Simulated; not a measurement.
# Be2PtF: one candidate structure, part 3 of 3

Aim: relax Be2PtF from this start, chalcopyrite type (I-42d, No. 122), and see where it ends.

DFT PBE, scalar-relativistic, plane waves, PAW.

### 4 Full relaxation

File input.yaml:

```yaml
crystal:
  lattice:
    - [-2.6463647762, 2.6463647762, 3.0821244782]
    - [2.6463647762, -2.6463647762, 3.0821244782]
    - [2.6463647762, 2.6463647762, -3.0821244782]
  atoms:
    - { symbol: Be, position: [0.375, 0.4493250255, 0.5743250255] }
    - { symbol: Be, position: [0.5506749745, 0.125, 0.9256749745] }
    - { symbol: Be, position: [0.875, 0.8006749745, 0.4256749745] }
    - { symbol: Be, position: [0.1993250255, 0.625, 0.0743250255] }
    - { symbol: Pt, position: [0.0, 0.0, 0.0] }
    - { symbol: Pt, position: [0.75, 0.25, 0.5] }
    - { symbol: F, position: [0.5, 0.5, 0.0] }
    - { symbol: F, position: [0.25, 0.75, 0.5] }
basis:
  ecutwfc: 420
kpoints:
  mp_grid: { grid: [10, 10, 10] }
hamiltonian:
  xc: pbe
scf:
  occupations: { method: gaussian, width: 0.1 }
output:
  forces: true
  stress: true
  eigenvalues: true
  write_density: true
  write_potential: true
  elf: true
  volumetric_format: npy
relax:
  adjacent_minimum: "off"
  f_tol: 0.01
  max_steps: 80
  cell: { stress_tol: 0.05 }
```

On the command line:

```bash
$ dft run input.yaml --threads 1 --pin off --max-ram 2560MiB --backend cpu --events-out ev --progress --plain --runs-dir out
```

Output:

```text
Warning: RAYON_NUM_THREADS=1 ignored (pool sized by the plan → 1); use --threads N
Engine: dft, aarch64-unknown-linux-gnu
Pseudopotentials: kind: paw
Pseudopotential: Be, paw, valence charge 2, recommended cutoff 420 eV (normal), Be.paw
Pseudopotential: Pt, paw, valence charge 18, recommended cutoff 420 eV (normal), Pt.paw
Pseudopotential: F, paw, valence charge 7, recommended cutoff 420 eV (normal), F.paw
Functional definition: PBE
  parameter kappa = 0.804
  parameter beta = 0.06672455060314922
  exchange = pbe_x(kappa = kappa, mu = beta*pi^2/3)
  correlation = pbe_c(beta = beta)
Crystal: 8 atoms, lattice volume = 86.340 Å³
Basis set: ecut = 420 eV, 1675 PW (Γ), exchange–correlation on 72×72×72 points (8 copies of the dense FFT grid, shifted against one another)
Bands: 37, of which v1, the nominal top of the filled ones, is band 29 counted from 1 (28 counted from 0)
Symmetry: 8 space group operations
Space group: I-42d (ITA 122), of the structure as read, at distance tolerance 4.4e-5 Å
k-points: 102 of 1000 (time reversal used)
Non-local potential: Be, projectors of the file, l = 0: 2, l = 1: 2, l = 2: 1
Non-local potential: Pt, projectors of the file, l = 0: 3, l = 1: 2, l = 2: 2, l = 3: 1
Non-local potential: F, projectors of the file, l = 0: 2, l = 1: 2, l = 2: 1
PAW form: soft (Blöchl's): semilocal exchange-correlation on the pseudo side does not see the compensation charge
PAW one-centre angular grid: Be, 110 points (default); XC on 64 Gauss nodes
PAW one-centre angular grid: Pt, 590 points (default); XC on 64 Gauss nodes
PAW one-centre angular grid: F, 110 points (default); XC on 64 Gauss nodes
Initial density: superposition of atomic densities (neutral atoms: chi_scale 0, normalization atom), corrected by the library's trained network
Initial wavefunctions: pseudopotential atomic-orbital guess
Functional: x = pbe(κ = 0.804, μ = 0.2195149727645171), c = pbe(β = 0.06672455060314922)
SCF iter   1: F=—  HF=-27035.442506 eV  |F-HF|=—  |Δ(HF+E_count)|=         —  Δρ=8.31e-3  dr2=5.59e-2  ethr=1.77e-3  ⟨swp⟩=6.0  Hψ=15993  notcnv=0  defer=54
preconditioner: auto → Kerker (q_TF=auto, 2.553 Å⁻¹)  [metal: Δε(μ)=0.014 eV  Ē_g=9.702 eV  σ=0.100 eV  W_gap=0.08  n_scr=18 (ndim 8)  ℏωp=24.6 eV  f_vac=0.000  D(μ)=2.48/eV (n_scr^D=14)]
SCF iter   2: F=—  HF=-27035.432971 eV  |F-HF|=—  |Δ(HF+E_count)|=   9.54e-3  Δρ=3.91e-3  dr2=1.82e-2  ethr=9.63e-5  ⟨swp⟩=2.0  Hψ=5406  notcnv=0  defer=154
SCF iter   3: F=—  HF=-27035.429820 eV  |F-HF|=—  |Δ(HF+E_count)|=   3.15e-3  Δρ=1.95e-3  dr2=5.92e-3  ethr=3.14e-5  ⟨swp⟩=1.0  Hψ=3513  notcnv=0  defer=154
SCF iter   4: F=—  HF=-27035.428191 eV  |F-HF|=—  |Δ(HF+E_count)|=   1.63e-3  Δρ=4.81e-4  dr2=1.89e-4  ethr=1.02e-5  ⟨swp⟩=2.0  Hψ=4862  notcnv=0  defer=154
SCF iter   5: F=—  HF=-27035.428183 eV  |F-HF|=—  |Δ(HF+E_count)|=   8.66e-6  Δρ=1.22e-4  dr2=8.44e-6  ethr=3.26e-7  ⟨swp⟩=2.0  Hψ=5321  notcnv=0  defer=154
SCF iter   6: F=—  HF=-27035.428222 eV  |F-HF|=—  |Δ(HF+E_count)|=   3.95e-5  Δρ=4.46e-5  dr2=2.13e-6  ethr=1.46e-8  ⟨swp⟩=2.0  Hψ=5649  notcnv=0  defer=154
SCF iter   7: F=—  HF=-27035.428222 eV  |F-HF|=—  |Δ(HF+E_count)|=   2.04e-7  Δρ=1.52e-5  dr2=2.52e-7  ethr=3.67e-9  ⟨swp⟩=2.0  Hψ=4842  notcnv=0  defer=154
SCF iter   8: F=-27035.428222 eV  HF=-27035.428222 eV  |F-HF|=1.07e-9  |Δ(HF+E_count)|=   3.71e-8  Δρ=2.39e-6  dr2=5.76e-9  ethr=1.72e-10  ⟨swp⟩=12.1  Hψ=23339  notcnv=0
SCF 1 converged in 8 iterations: F = -27035.428222 eV  dr2 = 5.76e-9
relax step   1: F+E_penalty+E_count = -27035.42822184 eV  Δ(F+E_penalty+E_count) = +0.000e0 eV  max|allowed force component| = 5.160e-3 eV/Å  Δτ_max = 0.0000 Å  P = +0.115 GPa  Ω = 86.340 Å³  (8 SCF iters, dr2 threshold 1.00e-7 eV, accepted)
Crystal: 8 atoms, lattice volume = 86.527 Å³
Initial density: handed on by an earlier stage of this run
Initial wavefunctions: those handed on with the density
iter 1 solved again at ethr=2.07e-7 eV; its pass at ethr=3.10e-3 eV (dr2=1.20e-4 eV) is discarded
SCF iter   1: F=—  HF=-27035.428031 eV  |F-HF|=—  |Δ(HF+E_count)|=         —  Δρ=3.05e-4  dr2=7.36e-5  ethr=2.07e-7  ⟨swp⟩=3.0  Hψ=17050  notcnv=0
preconditioner: auto → Kerker (q_TF=auto, 2.552 Å⁻¹)  [metal: Δε(μ)=0.002 eV  Ē_g=9.660 eV  σ=0.100 eV  W_gap=0.01  n_scr=18 (ndim 8)  ℏωp=24.6 eV  f_vac=0.000  D(μ)=2.50/eV (n_scr^D=14)]
SCF iter   2: F=—  HF=-27035.428055 eV  |F-HF|=—  |Δ(HF+E_count)|=   2.33e-5  Δρ=1.58e-4  dr2=1.56e-5  ethr=1.27e-7  ⟨swp⟩=2.0  Hψ=4458  notcnv=0
SCF iter   3: F=—  HF=-27035.428052 eV  |F-HF|=—  |Δ(HF+E_count)|=   2.48e-6  Δρ=6.82e-5  dr2=5.50e-6  ethr=2.70e-8  ⟨swp⟩=1.0  Hψ=3774  notcnv=0
SCF iter   4: F=—  HF=-27035.428051 eV  |F-HF|=—  |Δ(HF+E_count)|=   1.26e-6  Δρ=1.87e-5  dr2=2.17e-7  ethr=9.48e-9  ⟨swp⟩=2.1  Hψ=5489  notcnv=0
SCF iter   5: F=-27035.428051 eV  HF=-27035.428051 eV  |F-HF|=2.30e-8  |Δ(HF+E_count)|=   1.81e-8  Δρ=4.81e-6  dr2=3.07e-8  ethr=3.70e-10  ⟨swp⟩=7.1  Hψ=20460  notcnv=0
SCF 2 converged in 5 iterations: F = -27035.428051 eV  dr2 = 3.07e-8
relax step   2: F+E_penalty+E_count = -27035.42805089 eV  Δ(F+E_penalty+E_count) = +1.709e-4 eV  max|allowed force component| = 1.138e-2 eV/Å  Δτ_max = 0.0001 Å  P = -0.103 GPa  Ω = 86.527 Å³  energy of the carried Pulay correction = -4.093e-4 eV  (5 SCF iters, dr2 threshold 2.15e-7 eV, accepted)
Crystal: 8 atoms, lattice volume = 86.507 Å³
iter 1 solved again at ethr=1.35e-8 eV; its pass at ethr=3.10e-3 eV (dr2=7.81e-6 eV) is discarded
SCF iter   1: F=—  HF=-27035.428096 eV  |F-HF|=—  |Δ(HF+E_count)|=         —  Δρ=8.72e-5  dr2=7.51e-6  ethr=1.35e-8  ⟨swp⟩=2.9  Hψ=16439  notcnv=0
preconditioner: auto → Kerker (q_TF=auto, 2.552 Å⁻¹)  [metal: Δε(μ)=0.002 eV  Ē_g=9.659 eV  σ=0.100 eV  W_gap=0.01  n_scr=18 (ndim 8)  ℏωp=24.6 eV  f_vac=0.000  D(μ)=2.50/eV (n_scr^D=14)]
SCF iter   2: F=—  HF=-27035.428131 eV  |F-HF|=—  |Δ(HF+E_count)|=   3.55e-5  Δρ=5.38e-5  dr2=3.03e-6  ethr=1.30e-8  ⟨swp⟩=1.0  Hψ=3774  notcnv=0
SCF iter   3: F=—  HF=-27035.428130 eV  |F-HF|=—  |Δ(HF+E_count)|=   9.09e-7  Δρ=2.23e-5  dr2=5.06e-7  ethr=5.22e-9  ⟨swp⟩=2.6  Hψ=5830  notcnv=0
SCF iter   4: F=-27035.428130 eV  HF=-27035.428130 eV  |F-HF|=1.62e-8  |Δ(HF+E_count)|=   1.35e-7  Δρ=6.79e-6  dr2=4.19e-8  ethr=8.07e-11  ⟨swp⟩=6.0  Hψ=22946  notcnv=0
SCF 3 converged in 4 iterations: F = -27035.428130 eV  dr2 = 4.19e-8
relax step   3: F+E_penalty+E_count = -27035.42813029 eV  Δ(F+E_penalty+E_count) = -7.939e-5 eV  max|allowed force component| = 4.549e-3 eV/Å  Δτ_max = 0.0007 Å  P = -0.027 GPa  Ω = 86.507 Å³  energy of the carried Pulay correction = -3.795e-4 eV  (4 SCF iters, dr2 threshold 4.68e-8 eV, accepted)
Initial wavefunctions: pseudopotential atomic-orbital guess (no wavefunctions were taken with the density)
iter 1 solved again at ethr=8.13e-7 eV; its pass at ethr=3.10e-3 eV (dr2=4.71e-4 eV) is discarded
SCF iter   1: F=—  HF=-27035.428527 eV  |F-HF|=—  |Δ(HF+E_count)|=         —  Δρ=4.45e-5  dr2=1.50e-7  ethr=8.13e-7  ⟨swp⟩=2.6  Hψ=23869  notcnv=0
eigensolver tolerance schedule: the retry pair's looser diagonalisation over-reported the residual by 3149.32 of it (diagonalisation noise at 4.75 of the residual, at the tolerance the schedule requests for it); recorded, not acted on — ethr = c·dr2/N_el stays at c = 1.0e-1
SCF iter   2: F=—  HF=-27035.428570 eV  |F-HF|=—  |Δ(HF+E_count)|=   4.24e-5  Δρ=2.23e-5  dr2=5.45e-8  ethr=2.58e-10  ⟨swp⟩=2.5  Hψ=6147  notcnv=0
SCF iter   3: F=—  HF=-27035.428571 eV  |F-HF|=—  |Δ(HF+E_count)|=   1.32e-6  Δρ=3.79e-6  dr2=7.51e-9  ethr=9.40e-11  ⟨swp⟩=2.6  Hψ=5295  notcnv=0
SCF iter   4: F=—  HF=-27035.428571 eV  |F-HF|=—  |Δ(HF+E_count)|=   1.08e-8  Δρ=1.29e-6  dr2=1.61e-9  ethr=1.29e-11  ⟨swp⟩=2.0  Hψ=4659  notcnv=0
SCF iter   5: F=-27035.428571 eV  HF=-27035.428571 eV  |F-HF|=3.64e-11  |Δ(HF+E_count)|=   2.26e-9  Δρ=3.39e-7  dr2=5.99e-11  ethr=1.00e-12  ⟨swp⟩=4.3  Hψ=17856  notcnv=0
SCF 4 converged in 5 iterations: F = -27035.428571 eV  dr2 = 5.99e-11
relax step   4: F+E_penalty+E_count = -27035.42857122 eV  Δ(F+E_penalty+E_count) = -4.409e-4 eV  max|allowed force component| = 4.538e-3 eV/Å  Δτ_max = 0.0000 Å  P = -0.019 GPa  Ω = 86.507 Å³  stress off target by 3.50e-2 GPa  SCF on the basis re-selected at this cell (its energy is not comparable with the rows above)  (5 SCF iters)
basis re-selected at this cell: Δ(F+E_penalty+E_count) = -4.409e-4 eV, ΔP = +0.008 GPa vs the last step (what re-selecting the basis moved, of the pressure what is left beyond the Pulay correction that the steps carried, after the strain that the cell walked since its last selection, with what the two solves' SCF thresholds leave and, on support functions, any second-order correction that the steps lacked; it is no measure of the basis error at this ecutwfc). This SCF's stress stands 3.50e-2 GPa from its target on what of the cell is left free (relax.cell.stress_tol is 5.00e-2 GPa) and its largest allowed force component is 4.54e-3 eV/Å (relax.f_tol is 1.00e-2 eV/Å): within both
SCF converged after 5 iterations
Free energy (F): -27035.428571 eV
Harris-Foulkes:  -27035.428571 eV  (|F-HF|=3.64e-11)
Internal energy: -27035.416093 eV  (E = F + TS)
E sigma→0 (E₀):  -27035.422332 eV
Entropy (-TS):   -0.012479 eV (-1.560 meV/atom)
Fermi energy:    12.348896 eV
--- Per-component energies (eV) ---
  E_band       = -603.819878
  E_kinetic    = 1768.175522
  E_local      = -5579.161974  (includes V_loc(G=0)·N_el)
  E_nonlocal   = 561.503122
  E_hartree    = 2126.845056
  E_xc         = -760.782124
  E_vxc        = -891.758647  (∫ρ·V_xc dr)
  E_paw        = -19547.184118  (= ΣΔE_a)
  E_vpaw       = -716.272471  (= ΣTr[D̂ρ^β])
  E_aug_tail   = 0.004490  (compensation charges beyond the density's cutoff)
  E_ewald      = -5604.816068
  E_smearing   = -0.012479  (= −TS)
  E_closure    = 0.000000  (closes the sum)
  Σ components = -27035.428571   (vs F -27035.428571, Δ=0.00e0)
--- Forces (eV/Å), atoms counted from 1 ---
  atom   1  Be    -0.00453773    -0.00000000    -0.00000000
  atom   2  Be    -0.00000000     0.00453773    -0.00000000
  atom   3  Be     0.00453773    -0.00000000    -0.00000000
  atom   4  Be    -0.00000000    -0.00453773    -0.00000000
  atom   5  Pt    -0.00000000    -0.00000000     0.00000000
  atom   6  Pt    -0.00000000     0.00000000     0.00000000
  atom   7  F     -0.00000000     0.00000000     0.00000000
  atom   8  F      0.00000000    -0.00000000     0.00000000
  max |Σ_I F_I| component: 6.20e-17 eV/Å
--- Stress (GPa, compression-positive) ---
       -0.035000       0.000000       0.000000
        0.000000      -0.035000      -0.000000
        0.000000      -0.000000       0.012911
  P = ⅓ Tr σ = -0.0190 GPa (-0.190 kbar)
--- Band table (eV; the first three rows and the last of 102) ---
  k-point 0: bands = ["-85.6424", "-85.6375", "-39.9315", "-39.9315", "-39.8798", "-39.8798", "-39.8197", "-39.7887", "-14.9898", "-14.7683", "2.3567", "2.3567", "3.1968", "3.1968", "3.4487", "3.5851", "4.7403", "7.2706", "8.5134", "8.6197", "8.6197", "8.9043", "9.3466", "9.3466", "9.7783", "10.4573", "10.5443", "13.7713", "13.7713", "14.3162", "14.9110", "15.9441", "15.9441", "16.5798", "17.6375", "18.2271", "18.2271"]
  k-point 1: bands = ["-85.6423", "-85.6376", "-39.9307", "-39.9302", "-39.8822", "-39.8811", "-39.8178", "-39.7889", "-14.9843", "-14.7737", "2.3528", "2.3692", "3.0924", "3.0969", "3.5390", "3.6096", "4.9715", "7.3364", "8.4240", "8.6033", "8.6529", "8.8647", "9.1027", "9.4164", "9.8764", "10.4566", "10.5740", "12.9657", "13.5423", "14.5466", "15.2317", "15.8369", "16.0877", "16.8879", "17.8931", "18.0246", "18.2605"]
  k-point 2: bands = ["-85.6419", "-85.6380", "-39.9284", "-39.9266", "-39.8883", "-39.8848", "-39.8131", "-39.7897", "-14.9683", "-14.7894", "2.3487", "2.4067", "2.9072", "2.9322", "3.6729", "3.6731", "5.5148", "7.5029", "8.1522", "8.5358", "8.6847", "8.6957", "8.8720", "9.6011", "9.9302", "10.4520", "10.6610", "12.0930", "13.0387", "13.9610", "15.7155", "15.8619", "16.5373", "17.5054", "17.7660", "18.1825", "18.6760"]
  k-point 101: bands = ["-85.6399", "-85.6399", "-39.9388", "-39.9388", "-39.8725", "-39.8725", "-39.8043", "-39.8043", "-14.8790", "-14.8790", "2.2626", "2.2626", "3.2988", "3.2988", "3.3375", "3.3375", "7.3372", "7.3372", "8.5915", "8.5915", "8.7820", "8.7820", "8.8975", "8.8975", "10.0098", "10.0098", "10.9993", "10.9993", "11.4733", "11.4733", "14.5952", "14.5952", "18.6002", "18.6002", "19.0132", "19.0132", "19.8492"]
--- Relaxed structure (3 steps of the walk, 3 accepted, 1 SCFs on fresh bases) ---
  F+E_penalty+E_count = -27035.42857122 eV   max|allowed force component| = 4.538e-3 eV/Å   (the final SCF, on the basis selected at the relaxed cell)
  cell:  # Å, volume = 86.5067 Å³
    - [-2.6442081467920735, 2.6442081467920735, 3.093131242945921]
    - [2.6442081467920735, -2.6442081467920735, 3.093131242945921]
    - [2.6442081467920735, 2.6442081467920735, -3.093131242945921]
  atoms:
    - { symbol: Be, position: [0.375, 0.4492172631772668, 0.5742172631772667] }
    - { symbol: Be, position: [0.5507827368227334, 0.1250000000000001, 0.9257827368227334] }
    - { symbol: Be, position: [0.875, 0.8007827368227332, 0.4257827368227334] }
    - { symbol: Be, position: [0.19921726317726676, 0.625, 0.07421726317726676] }
    - { symbol: Pt, position: [-3.2007414656972216e-22, -2.5605931725576283e-21, -2.8806673191273552e-21] }
    - { symbol: Pt, position: [0.75, 0.25000000000000006, 0.5] }
    - { symbol: F, position: [0.5, 0.5, -2.88066731912779e-21] }
    - { symbol: F, position: [0.25000000000000006, 0.75, 0.5] }
```

It took 2 min on 1 thread of Arm Neoverse V2, shared host; peak memory 0.52 GiB.

Step by step:

```
step  energy from step 1 (eV/cell)  largest force component (eV/Å)  pressure (GPa)  volume (Å³)
   1                        0.0000                          0.0052            0.11        86.34
   2                        0.0002                          0.0114           -0.10        86.53
   3                        0.0001                          0.0045           -0.03        86.51
   4                       -0.0003                          0.0045           -0.02        86.51
```

Step 1 is the start. Step 4 repeats the geometry before it on a plane-wave basis chosen anew for that cell, so its energy need not be comparable with the rows above.

Lengths and angles in the start's conventional setting:

|  | before | after | change |
| --- | --- | --- | --- |
| a (Å) | 5.293 | 5.288 | -0.1 % |
| b (Å) | 5.293 | 5.288 | -0.1 % |
| c (Å) | 6.164 | 6.186 | +0.4 % |
| volume (Å³/atom) | 10.79 | 10.81 | +0.2 % |
| shortest distance (Å) | 1.791 | 1.792 | 0.0 % |
| space group (0.01 Å) | I-42d | I-42d | same |

Forces and stress were held to the start's 8 operations: a distortion of lower symmetry was not tested.

The maps below are laid out on this run's own conventional cell (a, b, c = 5.288, 5.288, 6.186 Å).

Density in a lattice plane of the grid's cell (edges 5.29 and 6.19 Å, at 0.000 of the third edge), which holds Pt and F.

Values in e/Å³, 12 rows by 10 columns:
```
 6.74  2.99  0.45  0.25  0.46  0.79  0.46  0.25  0.45  2.99
 0.79  0.46  0.25  0.45  2.99  6.74  2.99  0.45  0.25  0.46
 0.15  0.15  0.20  0.73  6.47 12.04  6.48  0.73  0.20  0.14
 0.24  0.16  0.17  0.49  3.00  6.74  3.00  0.49  0.17  0.16
 3.72  1.01  0.18  0.23  0.49  0.79  0.49  0.23  0.18  1.01
13.21  3.30  0.26  0.13  0.14  0.15  0.14  0.13  0.26  3.30
 3.71  1.07  0.18  0.11  0.17  0.24  0.17  0.11  0.18  1.07
 0.24  0.17  0.11  0.18  1.07  3.72  1.07  0.18  0.11  0.17
 0.15  0.14  0.13  0.26  3.30 13.21  3.30  0.26  0.13  0.14
 0.79  0.49  0.23  0.18  1.01  3.72  1.01  0.18  0.23  0.49
 6.74  3.00  0.49  0.17  0.16  0.24  0.16  0.17  0.49  3.01
12.02  6.47  0.73  0.20  0.14  0.15  0.14  0.20  0.73  6.47
```
Columns run along the first of these edges and rows up along the second, over one cell in 10 and 12 even steps from the bottom left corner. Atoms in the plane (fractional): Pt at (0.00, 0.00), Pt at (0.50, 0.75), F at (0.00, 0.50), F at (0.50, 0.25).

ELF in the same plane.

Ten even steps from '0' (0.07) to '9' (0.80):
```
88742222223222222478
76532222344432222356
44322223567653222234
32222224788874222222
11123335788875333211
00012335788875332100
32101344567654431012
99610244444444420169
89951134333334311599
47972012211122102797
89972000000000002799
99841000233320001489
33200014899984100023
00000027998997200000
11221027974797201221
33343115998995113433
44444201699961024444
76544310123210134456
87753321000001233577
88753332111112333578
```
Columns run along the first of these edges and rows up along the second, over one cell in 20 and 20 even steps from the bottom left corner. Atoms in the plane (fractional): Pt at (0.00, 0.00), Pt at (0.50, 0.75), F at (0.00, 0.50), F at (0.50, 0.25).

Both are smooth fields of the valence electrons: close to the nuclei they are not physical.

The highest ELF values outside the cores: 0.83 in the shell around F, 0.6 Å from F; 0.68 on the Be–Pt line, 0.8 Å from Be.

### 5 Results

What follows sums up all 3 parts. Changes of volume or cell count from the first structure of part 1.

Formation energies count from the elements, computed with the same settings in runs not shown here.

| quantity | value |
| --- | --- |
| cell (conventional) | a = 5.288 Å, b = 5.288 Å, c = 6.186 Å, α = 90.00°, β = 90.00°, γ = 90.00° |
| space group | I-42d (No. 122) |
| volume | 10.81 Å³/atom |
| gap on the mesh | none (metal) |
| formation energy from the elements | -0.892 eV/atom |

In words: The space group stayed I-42d, and from the first guess the volume went from 11.35 to 10.81 Å³/atom. With -0.89 eV/atom it lies under the elements, which doesn't yet make it stable against other compounds of them. The runs treat Pt without spin-orbit coupling.
